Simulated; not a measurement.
# Ge4P: what a guessed cell relaxes into

Aim: relax a trial structure of Ge4P and see where it ends.

Computed with an electronic-structure code (DFT PBE, scalar-relativistic, plane waves, PAW, unless a step's input says otherwise).

2 further runs of the same task are left out: 1 that didn't finish, 1 set aside as unsound or not needed.

### Step 1. The system as given

The structure is tetragonal, space group P4/mmm (No. 123). The conventional cell has a = 3.832 Å, b = 3.832 Å, c = 5.419 Å, α = 90.00°, β = 90.00°, γ = 90.00°. Around Ge (site symmetry 2mm) lie 2 P at 2.35 Å. P (site symmetry 4/mmm) has 8 Ge at 2.35 Å as nearest neighbours.

Structure file:

```xyz
5
Lattice="3.8321 0.0000 0.0000 0.0000 3.8321 0.0000 0.0000 0.0000 5.4195" Properties=species:S:1:pos:R:3 pbc="T T T"
Ge    1.9161    0.0000    1.3549
Ge    0.0000    1.9161    4.0646
Ge    1.9161    0.0000    4.0646
Ge    0.0000    1.9161    1.3549
P     0.0000    0.0000    0.0000
```

The cell is invented: ordered vacancies on the anion sites of antifluorite (P4/mmm, No. 123). Its size is a rough estimate.

### Step 2. Probe: one point on a coarse mesh

input.yaml reads:

```yaml
crystal:
  lattice:
    - [3.83214683, 0.0, 0.0]
    - [0.0, 3.83214683, 0.0]
    - [0.0, 0.0, 5.41947402]
  atoms:
    - { symbol: Ge, position: [0.5, 0.0, 0.25] }
    - { symbol: Ge, position: [0.0, 0.5, 0.75] }
    - { symbol: Ge, position: [0.5, 0.0, 0.75] }
    - { symbol: Ge, position: [0.0, 0.5, 0.25] }
    - { symbol: P, position: [0.0, 0.0, 0.0] }
basis:
  ecutwfc: 420
kpoints:
  mp_grid: { grid: [4, 4, 4] }
hamiltonian:
  xc: pbe
scf:
  occupations: { method: gaussian, width: 0.1 }
  lower_state_search: "off"
output:
  forces: true
  stress: true
  eigenvalues: true
```

Started as:

```
> dft run input.yaml --threads 1 --pin off --max-ram 2048MiB --backend cpu --events-out ev --progress --plain --runs-dir out
```

Log, cut to the lines that bear on the results:

```text
[...]
SCF converged after 8 iterations
Free energy (F): -17931.028597 eV
[...]
E sigma→0 (E₀):  -17931.024225 eV
Entropy (-TS):   -0.008744 eV (-1.749 meV/atom)
Fermi energy:    13.168107 eV
[...]
--- Forces (eV/Å), atoms counted from 1 ---
  atom   1  Ge     0.00000000     0.00000000     2.51689792
  atom   2  Ge     0.00000000     0.00000000    -2.51689792
  atom   3  Ge     0.00000000     0.00000000    -2.51689792
  atom   4  Ge     0.00000000     0.00000000     2.51689792
  atom   5  P      0.00000000     0.00000000     0.00000000
[...]
--- Stress (GPa, compression-positive) ---
       29.187278       0.000000       0.000000
        0.000000      29.187278       0.000000
        0.000000       0.000000      37.973896
  P = ⅓ Tr σ = 32.1162 GPa (321.162 kbar)
--- Band table (eV; the first three rows and the last of 18) ---
[...]
```

Wall time 3.5 s (1 thread of Arm Neoverse V1, shared host); peak memory 0.34 GiB.

The probe gives pressure 32.1 GPa, largest force 2.52 eV/Å, gap on this mesh none (metal). A cheap, loose relaxation comes first.

### Step 3. Coarse relaxation

Edit input.yaml of step 2 so:

```diff
@@ -24 +24,6 @@
   eigenvalues: true
+relax:
+  adjacent_minimum: "off"
+  f_tol: 0.04
+  max_steps: 70
+  cell: { stress_tol: 0.4 }
```

Started as:

```
> dft run input.yaml --threads 1 --pin off --max-ram 2048MiB --backend cpu --events-out ev --progress --plain --runs-dir out
```

Log:

```text
Warning: RAYON_NUM_THREADS=1 ignored (pool sized by the plan → 1); use --threads N
Engine: dft, aarch64-unknown-linux-gnu
Pseudopotentials: kind: paw
Pseudopotential: Ge, paw, valence charge 14, recommended cutoff 420 eV (normal), Ge.paw
Pseudopotential: P, paw, valence charge 5, recommended cutoff 420 eV (normal), P.paw
Functional definition: PBE
  parameter kappa = 0.804
  parameter beta = 0.06672455060314922
  exchange = pbe_x(kappa = kappa, mu = beta*pi^2/3)
  correlation = pbe_c(beta = beta)
Crystal: 5 atoms, lattice volume = 79.587 Å³
Basis set: ecut = 420 eV, 1539 PW (Γ), exchange–correlation on 54×54×80 points (8 copies of the dense FFT grid, shifted against one another)
Bands: 37, of which v1, the nominal top of the filled ones, is band 31 counted from 1 (30 counted from 0)
Symmetry: 16 space group operations
Space group: P4/mmm (ITA 123), of the structure as read, at distance tolerance 4.3e-5 Å
k-points: 18 of 64
Non-local potential: Ge, projectors of the file, l = 0: 2, l = 1: 2, l = 2: 3, l = 3: 1
Non-local potential: P, projectors of the file, l = 0: 2, l = 1: 2, l = 2: 2
PAW form: soft (Blöchl's): semilocal exchange-correlation on the pseudo side does not see the compensation charge
PAW one-centre angular grid: Ge, 590 points (default); XC on 64 Gauss nodes
PAW one-centre angular grid: P, 110 points (default); XC on 64 Gauss nodes
Initial density: superposition of atomic densities (neutral atoms: chi_scale 0, normalization atom), corrected by the library's trained network
Initial wavefunctions: pseudopotential atomic-orbital guess
Functional: x = pbe(κ = 0.804, μ = 0.2195149727645171), c = pbe(β = 0.06672455060314922)
SCF iter   1: F=—  HF=-17931.045974 eV  |F-HF|=—  |Δ(HF+E_count)|=         —  Δρ=4.69e-3  dr2=4.48e-2  ethr=1.77e-3  ⟨swp⟩=7.6  Hψ=2778  notcnv=0
preconditioner: auto → Kerker (q_TF=auto, 2.610 Å⁻¹)  [metal: Δε(μ)=0.062 eV  Ē_g=21.665 eV  σ=0.100 eV  W_gap=0.34  n_scr=28 (ndim 8)  ℏωp=32.5 eV  f_vac=0.000  D(μ)=1.56/eV (n_scr^D=6)]
SCF iter   2: F=—  HF=-17931.035385 eV  |F-HF|=—  |Δ(HF+E_count)|=   1.06e-2  Δρ=3.26e-3  dr2=2.18e-2  ethr=7.34e-5  ⟨swp⟩=1.4  Hψ=829  notcnv=0  defer=3
SCF iter   3: F=—  HF=-17931.031033 eV  |F-HF|=—  |Δ(HF+E_count)|=   4.35e-3  Δρ=1.74e-3  dr2=2.49e-3  ethr=3.58e-5  ⟨swp⟩=2.0  Hψ=1199  notcnv=0  defer=3
SCF iter   4: F=—  HF=-17931.028686 eV  |F-HF|=—  |Δ(HF+E_count)|=   2.35e-3  Δρ=7.84e-4  dr2=5.85e-4  ethr=4.09e-6  ⟨swp⟩=2.0  Hψ=1188  notcnv=0  defer=3
SCF iter   5: F=—  HF=-17931.028614 eV  |F-HF|=—  |Δ(HF+E_count)|=   7.17e-5  Δρ=2.73e-4  dr2=8.80e-5  ethr=9.59e-7  ⟨swp⟩=2.0  Hψ=1190  notcnv=0  defer=3
SCF iter   6: F=—  HF=-17931.028595 eV  |F-HF|=—  |Δ(HF+E_count)|=   1.96e-5  Δρ=9.13e-5  dr2=6.09e-6  ethr=1.44e-7  ⟨swp⟩=2.0  Hψ=1191  notcnv=0  defer=3
SCF iter   7: F=—  HF=-17931.028597 eV  |F-HF|=—  |Δ(HF+E_count)|=   2.53e-6  Δρ=3.42e-5  dr2=6.75e-7  ethr=9.98e-9  ⟨swp⟩=2.0  Hψ=813  notcnv=0  defer=3
SCF iter   8: F=-17931.028597 eV  HF=-17931.028597 eV  |F-HF|=4.17e-8  |Δ(HF+E_count)|=   2.33e-7  Δρ=7.05e-6  dr2=3.33e-8  ethr=1.64e-10  ⟨swp⟩=7.9  Hψ=3253  notcnv=0
SCF 1 converged in 8 iterations: F = -17931.028597 eV  dr2 = 3.33e-8
relax step   1: F+E_penalty+E_count = -17931.02859692 eV  Δ(F+E_penalty+E_count) = +0.000e0 eV  max|allowed force component| = 2.517e0 eV/Å  Δτ_max = 0.0000 Å  P = +32.116 GPa  Ω = 79.587 Å³  (8 SCF iters, dr2 threshold 1.00e-7 eV, accepted)
Crystal: 5 atoms, lattice volume = 88.977 Å³
Basis set: ecut = 420 eV, 1739 PW (Γ), exchange–correlation on 54×54×80 points (8 copies of the dense FFT grid, shifted against one another)
Initial density: handed on by an earlier stage of this run
Initial wavefunctions: those handed on with the density
iter 1 solved again at ethr=2.26e-4 eV; its pass at ethr=3.10e-3 eV (dr2=1.38e-1 eV) is discarded
SCF iter   1: F=—  HF=-17932.802831 eV  |F-HF|=—  |Δ(HF+E_count)|=         —  Δρ=7.56e-3  dr2=1.38e-1  ethr=2.26e-4  ⟨swp⟩=1.5  Hψ=3283  notcnv=0
preconditioner: auto → Kerker (q_TF=auto, 2.562 Å⁻¹)  [metal: Δε(μ)=0.049 eV  Ē_g=21.238 eV  σ=0.100 eV  W_gap=0.27  n_scr=28 (ndim 8)  ℏωp=30.7 eV  f_vac=0.005  D(μ)=1.68/eV (n_scr^D=6)]
SCF iter   2: F=—  HF=-17932.787023 eV  |F-HF|=—  |Δ(HF+E_count)|=   1.58e-2  Δρ=4.51e-3  dr2=4.82e-2  ethr=2.26e-4  ⟨swp⟩=1.5  Hψ=694  notcnv=0
SCF iter   3: F=—  HF=-17932.780154 eV  |F-HF|=—  |Δ(HF+E_count)|=   6.87e-3  Δρ=1.06e-3  dr2=1.70e-3  ethr=7.91e-5  ⟨swp⟩=2.0  Hψ=808  notcnv=0
SCF iter   4: F=—  HF=-17932.780449 eV  |F-HF|=—  |Δ(HF+E_count)|=   2.94e-4  Δρ=6.22e-4  dr2=3.53e-4  ethr=2.78e-6  ⟨swp⟩=2.0  Hψ=1221  notcnv=0
SCF iter   5: F=—  HF=-17932.780204 eV  |F-HF|=—  |Δ(HF+E_count)|=   2.44e-4  Δρ=2.32e-4  dr2=6.42e-5  ethr=5.79e-7  ⟨swp⟩=2.0  Hψ=1219  notcnv=0
SCF iter   6: F=—  HF=-17932.780194 eV  |F-HF|=—  |Δ(HF+E_count)|=   1.08e-5  Δρ=6.32e-5  dr2=2.41e-6  ethr=1.05e-7  ⟨swp⟩=3.1  Hψ=1262  notcnv=0
SCF iter   7: F=-17932.780195 eV  HF=-17932.780195 eV  |F-HF|=6.57e-8  |Δ(HF+E_count)|=   1.55e-6  Δρ=1.03e-5  dr2=1.07e-7  ethr=8.20e-10  ⟨swp⟩=7.4  Hψ=2939  notcnv=0
SCF 2 converged in 7 iterations: F = -17932.780195 eV  dr2 = 1.07e-7
relax step   2: F+E_penalty+E_count = -17932.78019520 eV  Δ(F+E_penalty+E_count) = -1.752e0 eV  max|allowed force component| = 1.256e0 eV/Å  Δτ_max = 0.0564 Å  P = +14.054 GPa  Ω = 88.977 Å³  energy of the carried Pulay correction = -2.476e-3 eV  (7 SCF iters, dr2 threshold 5.00e-7 eV, accepted)
Crystal: 5 atoms, lattice volume = 94.438 Å³
Basis set: ecut = 420 eV, 1843 PW (Γ), exchange–correlation on 54×54×80 points (8 copies of the dense FFT grid, shifted against one another)
iter 1 solved again at ethr=7.16e-5 eV; its pass at ethr=3.10e-3 eV (dr2=4.37e-2 eV) is discarded
SCF iter   1: F=—  HF=-17933.537179 eV  |F-HF|=—  |Δ(HF+E_count)|=         —  Δρ=4.54e-3  dr2=4.33e-2  ethr=7.16e-5  ⟨swp⟩=1.8  Hψ=3276  notcnv=0
preconditioner: auto → Resta (q_TF=auto, 2.537 Å⁻¹)  ε∞=3.0  [insulator: Δε(μ)=0.140 eV  Ē_g=20.984 eV  σ=0.100 eV  W_gap=0.67  n_scr=28 (ndim 8)  ℏωp=29.8 eV  f_vac=0.009  D(μ)=1.23/eV (n_scr^D=2)  ε∞_Penn≈3.0]
SCF iter   2: F=—  HF=-17933.530001 eV  |F-HF|=—  |Δ(HF+E_count)|=   7.18e-3  Δρ=2.24e-3  dr2=3.89e-3  ethr=7.09e-5  ⟨swp⟩=2.0  Hψ=785  notcnv=0
preconditioner: auto → Kerker (q_TF=auto, 2.537 Å⁻¹)  [metal: Δε(μ)=0.092 eV  Ē_g=20.973 eV  σ=0.100 eV  W_gap=0.47  n_scr=28 (ndim 8)  ℏωp=29.8 eV  f_vac=0.008  D(μ)=1.44/eV (n_scr^D=6)]
SCF iter   3: F=—  HF=-17933.530195 eV  |F-HF|=—  |Δ(HF+E_count)|=   1.93e-4  Δρ=1.26e-3  dr2=1.71e-3  ethr=6.38e-6  ⟨swp⟩=1.4  Hψ=673  notcnv=0
SCF iter   4: F=—  HF=-17933.530259 eV  |F-HF|=—  |Δ(HF+E_count)|=   6.48e-5  Δρ=2.98e-4  dr2=1.68e-4  ethr=2.80e-6  ⟨swp⟩=2.0  Hψ=712  notcnv=0
SCF iter   5: F=—  HF=-17933.530299 eV  |F-HF|=—  |Δ(HF+E_count)|=   3.95e-5  Δρ=1.66e-4  dr2=4.19e-5  ethr=2.76e-7  ⟨swp⟩=2.0  Hψ=1219  notcnv=0
SCF iter   6: F=—  HF=-17933.530305 eV  |F-HF|=—  |Δ(HF+E_count)|=   6.11e-6  Δρ=6.18e-5  dr2=5.76e-6  ethr=6.87e-8  ⟨swp⟩=2.0  Hψ=1212  notcnv=0
SCF iter   7: F=-17933.530309 eV  HF=-17933.530309 eV  |F-HF|=1.33e-7  |Δ(HF+E_count)|=   3.43e-6  Δρ=1.53e-5  dr2=4.36e-7  ethr=8.20e-10  ⟨swp⟩=4.5  Hψ=3046  notcnv=0
SCF 3 converged in 7 iterations: F = -17933.530309 eV  dr2 = 4.36e-7
relax step   3: F+E_penalty+E_count = -17933.53030864 eV  Δ(F+E_penalty+E_count) = -7.501e-1 eV  max|allowed force component| = 6.013e-1 eV/Å  Δτ_max = 0.0601 Å  P = +5.920 GPa  Ω = 94.438 Å³  energy of the carried Pulay correction = -3.794e-3 eV  (7 SCF iters, dr2 threshold 5.00e-7 eV, accepted)
[... from here on, the SCF cycles and remarks between the steps are left out ...]
relax step   4: F+E_penalty+E_count = -17933.82325832 eV  Δ(F+E_penalty+E_count) = -2.929e-1 eV  max|allowed force component| = 1.731e-1 eV/Å  Δτ_max = 0.0589 Å  P = +2.372 GPa  Ω = 97.644 Å³  energy of the carried Pulay correction = -4.530e-3 eV  (6 SCF iters, dr2 threshold 5.00e-7 eV, accepted)
relax step   5: F+E_penalty+E_count = -17933.86550376 eV  Δ(F+E_penalty+E_count) = -4.225e-2 eV  max|allowed force component| = 1.376e-1 eV/Å  Δτ_max = 0.0348 Å  P = +0.226 GPa  Ω = 99.666 Å³  energy of the carried Pulay correction = -4.981e-3 eV  (6 SCF iters, dr2 threshold 5.00e-7 eV, accepted)
relax step   6: F+E_penalty+E_count = -17933.87292152 eV  Δ(F+E_penalty+E_count) = -7.418e-3 eV  max|allowed force component| = 5.731e-2 eV/Å  Δτ_max = 0.0119 Å  P = +0.204 GPa  Ω = 99.803 Å³  energy of the carried Pulay correction = -5.011e-3 eV  (5 SCF iters, dr2 threshold 5.00e-7 eV, accepted)
relax step   7: F+E_penalty+E_count = -17933.87384850 eV  Δ(F+E_penalty+E_count) = -9.270e-4 eV  max|allowed force component| = 1.330e-2 eV/Å  Δτ_max = 0.0095 Å  P = -0.161 GPa  Ω = 100.286 Å³  energy of the carried Pulay correction = -5.117e-3 eV  (5 SCF iters, dr2 threshold 2.05e-7 eV, accepted)
relax step   8: F+E_penalty+E_count = -17933.94130204 eV  Δ(F+E_penalty+E_count) = -6.745e-2 eV  max|allowed force component| = 1.635e-2 eV/Å  Δτ_max = 0.0000 Å  P = +0.973 GPa  Ω = 100.286 Å³  stress off target by 2.35e0 GPa  SCF on the basis re-selected at this cell (its energy is not comparable with the rows above)  (8 SCF iters)
relax step   9: F+E_penalty+E_count = -17933.95322270 eV  Δ(F+E_penalty+E_count) = -1.192e-2 eV  max|allowed force component| = 1.450e-2 eV/Å  Δτ_max = 0.0027 Å  P = +0.293 GPa  Ω = 101.410 Å³  energy of the carried Pulay correction = -2.125e-4 eV  (5 SCF iters, dr2 threshold 5.00e-7 eV, accepted)
relax step  10: F+E_penalty+E_count = -17933.95484494 eV  Δ(F+E_penalty+E_count) = -1.622e-3 eV  max|allowed force component| = 4.565e-4 eV/Å  Δτ_max = 0.0039 Å  P = -0.081 GPa  Ω = 102.061 Å³  energy of the carried Pulay correction = -3.500e-4 eV  (5 SCF iters, dr2 threshold 5.00e-7 eV, accepted)
iter 1 solved again at ethr=1.03e-7 eV; its pass at ethr=3.10e-3 eV (dr2=6.31e-5 eV) is discarded
SCF iter   1: F=—  HF=-17933.947697 eV  |F-HF|=—  |Δ(HF+E_count)|=         —  Δρ=8.53e-4  dr2=1.69e-5  ethr=1.03e-7  ⟨swp⟩=3.9  Hψ=4221  notcnv=0
preconditioner: auto → LDOS  [metal: Δε(μ)=0.053 eV  Ē_g=20.747 eV  σ=0.100 eV  W_gap=0.29  n_scr=36 (ndim 8)  ℏωp=28.7 eV  f_vac=0.015  D(μ)=2.78/eV (n_scr^D=16)  β→1.0]
SCF iter   2: F=—  HF=-17933.955202 eV  |F-HF|=—  |Δ(HF+E_count)|=   7.50e-3  Δρ=2.17e-5  dr2=9.50e-7  ethr=2.77e-8  ⟨swp⟩=2.2  Hψ=866  notcnv=0
SCF iter   3: F=—  HF=-17933.955202 eV  |F-HF|=—  |Δ(HF+E_count)|=   3.96e-7  Δρ=1.01e-5  dr2=1.13e-7  ethr=1.56e-9  ⟨swp⟩=2.0  Hψ=1227  notcnv=0
SCF iter   4: F=—  HF=-17933.955202 eV  |F-HF|=—  |Δ(HF+E_count)|=   1.04e-7  Δρ=8.03e-6  dr2=6.50e-8  ethr=1.86e-10  ⟨swp⟩=2.1  Hψ=1229  notcnv=0
SCF iter   5: F=-17933.955202 eV  HF=-17933.955202 eV  |F-HF|=1.58e-9  |Δ(HF+E_count)|=   5.65e-8  Δρ=1.15e-6  dr2=1.88e-9  ethr=5.25e-12  ⟨swp⟩=5.9  Hψ=3133  notcnv=0
SCF 11 converged in 5 iterations: F = -17933.955202 eV  dr2 = 1.88e-9
relax step  11: F+E_penalty+E_count = -17933.95520182 eV  Δ(F+E_penalty+E_count) = -3.569e-4 eV  max|allowed force component| = 3.437e-4 eV/Å  Δτ_max = 0.0000 Å  P = -0.087 GPa  Ω = 102.061 Å³  stress off target by 9.79e-2 GPa  SCF on the basis re-selected at this cell (its energy is not comparable with the rows above)  (5 SCF iters)
basis re-selected at this cell: Δ(F+E_penalty+E_count) = -3.569e-4 eV, ΔP = -0.006 GPa vs the last step (what re-selecting the basis moved, of the pressure what is left beyond the Pulay correction that the steps carried, after the strain that the cell walked since its last selection, with what the two solves' SCF thresholds leave and, on support functions, any second-order correction that the steps lacked; it is no measure of the basis error at this ecutwfc). This SCF's stress stands 9.79e-2 GPa from its target on what of the cell is left free (relax.cell.stress_tol is 4.00e-1 GPa) and its largest allowed force component is 3.44e-4 eV/Å (relax.f_tol is 4.00e-2 eV/Å): within both
SCF converged after 5 iterations
Free energy (F): -17933.955202 eV
Harris-Foulkes:  -17933.955202 eV  (|F-HF|=1.58e-9)
Internal energy: -17933.941299 eV  (E = F + TS)
E sigma→0 (E₀):  -17933.948251 eV
Entropy (-TS):   -0.013903 eV (-2.781 meV/atom)
Fermi energy:    9.393332 eV
--- Per-component energies (eV) ---
  E_band       = -538.073722
  E_kinetic    = 508.636931
  E_local      = -9539.844105  (includes V_loc(G=0)·N_el)
  E_nonlocal   = 1695.440596
  E_hartree    = 4174.675993
  E_xc         = -362.312630
  E_vxc        = -316.858537  (∫ρ·V_xc dr)
  E_paw        = -8635.493445  (= ΣΔE_a)
  E_vpaw       = -1234.802703  (= ΣTr[D̂ρ^β])
  E_aug_tail   = 0.001251  (compensation charges beyond the density's cutoff)
  E_ewald      = -5775.045889
  E_smearing   = -0.013903  (= −TS)
  E_closure    = 0.000000  (closes the sum)
  Σ components = -17933.955202   (vs F -17933.955202, Δ=0.00e0)
--- Forces (eV/Å), atoms counted from 1 ---
  atom   1  Ge    -0.00000000     0.00000000     0.00034365
  atom   2  Ge     0.00000000     0.00000000    -0.00034365
  atom   3  Ge     0.00000000     0.00000000    -0.00034365
  atom   4  Ge    -0.00000000     0.00000000     0.00034365
  atom   5  P     -0.00000000    -0.00000000     0.00000000
  max |Σ_I F_I| component: 2.78e-17 eV/Å
--- Stress (GPa, compression-positive) ---
       -0.097940       0.000000       0.000000
        0.000000      -0.097940       0.000000
        0.000000       0.000000      -0.064880
  P = ⅓ Tr σ = -0.0869 GPa (-0.869 kbar)
--- Band table (eV; the first three rows and the last of 18) ---
  k-point 0: bands = ["-15.5368", "-15.5320", "-15.5036", "-15.4719", "-15.4662", "-15.4521", "-15.4521", "-15.4278", "-15.4193", "-15.4193", "-15.4168", "-15.3953", "-15.3953", "-15.3714", "-15.3714", "-15.3521", "-15.3504", "-15.3319", "-15.2913", "-15.2898", "-4.1598", "-1.3325", "0.1328", "4.1111", "5.5503", "5.5503", "6.4258", "7.9379", "8.1217", "8.1217", "8.1420", "9.4938", "9.9576", "9.9576", "12.4636", "12.9881", "15.3986"]
  k-point 1: bands = ["-15.5367", "-15.5321", "-15.5008", "-15.4714", "-15.4667", "-15.4507", "-15.4507", "-15.4305", "-15.4208", "-15.4208", "-15.4139", "-15.3946", "-15.3946", "-15.3721", "-15.3721", "-15.3520", "-15.3505", "-15.3348", "-15.2913", "-15.2899", "-4.0075", "-2.0960", "1.2237", "4.2583", "5.6991", "5.6991", "5.9281", "6.1033", "7.5321", "7.5321", "9.4228", "10.4120", "10.6884", "10.6884", "11.7439", "13.6778", "15.1894"]
  k-point 2: bands = ["-15.5365", "-15.5323", "-15.4977", "-15.4708", "-15.4673", "-15.4491", "-15.4491", "-15.4335", "-15.4224", "-15.4224", "-15.4107", "-15.3939", "-15.3939", "-15.3728", "-15.3728", "-15.3520", "-15.3506", "-15.3379", "-15.2912", "-15.2899", "-3.7739", "-2.6742", "2.3775", "4.4874", "4.7386", "5.4404", "5.9217", "5.9217", "7.0221", "7.0221", "10.2073", "10.8459", "11.3403", "11.3403", "11.7952", "13.4138", "15.0809"]
  k-point 17: bands = ["-15.5014", "-15.5014", "-15.4705", "-15.4705", "-15.4628", "-15.4549", "-15.4379", "-15.4256", "-15.4011", "-15.4011", "-15.3986", "-15.3986", "-15.3894", "-15.3874", "-15.3701", "-15.3701", "-15.3691", "-15.3666", "-15.3287", "-15.3287", "-1.4677", "0.8759", "0.8759", "1.1429", "1.1429", "2.8578", "4.6383", "5.3851", "7.8887", "8.0494", "8.0494", "8.7050", "8.7050", "9.8718", "13.9620", "14.6505", "16.9442"]
--- Relaxed structure (9 steps of the walk, 9 accepted, 2 SCFs on fresh bases) ---
  F+E_penalty+E_count = -17933.95520182 eV   max|allowed force component| = 3.437e-4 eV/Å   (the final SCF, on the basis selected at the relaxed cell)
  cell:  # Å, volume = 102.0612 Å³
    - [3.9534836657794865, -9.651422917584787e-35, 0.0]
    - [-9.651422917584787e-35, 3.9534836657794865, 0.0]
    - [0.0, 0.0, 6.529812786242562]
  atoms:
    - { symbol: Ge, position: [0.5, 6.831839003808208e-36, 0.2846099912563813] }
    - { symbol: Ge, position: [5.072836777540348e-35, 0.5, 0.7153900087436188] }
    - { symbol: Ge, position: [0.5, -1.751149537757737e-35, 0.7153900087436188] }
    - { symbol: Ge, position: [5.701051858350299e-35, 0.5, 0.2846099912563813] }
    - { symbol: P, position: [-1.314540056594821e-34, 1.5077161939438807e-35, 2.5607259591244346e-19] }
```

Wall time 44 s (1 thread of Arm Neoverse V1, shared host); peak memory 0.37 GiB.

Step by step:

| step | energy from step 1 (eV/cell) | largest force component (eV/Å) | pressure (GPa) | volume (Å³) |
| --- | --- | --- | --- | --- |
| 1 | 0.0000 | 2.5169 | 32.12 | 79.59 |
| 2 | -1.7516 | 1.2560 | 14.05 | 88.98 |
| 3 | -2.5017 | 0.6013 | 5.92 | 94.44 |
| 4 | -2.7947 | 0.1731 | 2.37 | 97.64 |
| 5 | -2.8369 | 0.1376 | 0.23 | 99.67 |
| 6 | -2.8443 | 0.0573 | 0.20 | 99.80 |
| 7 | -2.8453 | 0.0133 | -0.16 | 100.29 |
| 8 | -2.9127 | 0.0164 | 0.97 | 100.29 |
| 9 | -2.9246 | 0.0145 | 0.29 | 101.41 |
| 10 | -2.9262 | 0.0005 | -0.08 | 102.06 |
| 11 | -2.9266 | 0.0003 | -0.09 | 102.06 |

Step 1 is the start. Steps 8, 11 each repeat the geometry before them on a plane-wave basis chosen anew, so the energy can jump there without any move.

|  | before | after | change |
| --- | --- | --- | --- |
| a (Å) | 3.832 | 3.953 | +3.2 % |
| b (Å) | 3.832 | 3.953 | +3.2 % |
| c (Å) | 5.419 | 6.530 | +20.5 % |
| volume (Å³/atom) | 15.92 | 20.41 | +28.2 % |
| shortest distance (Å) | 2.347 | 2.713 | +15.6 % |
| space group (0.01 Å) | P4/mmm | P4/mmm | same |

The run keeps the 16 symmetry operations of the start, so it could not have lowered the symmetry.

[end of part 1 of 2]
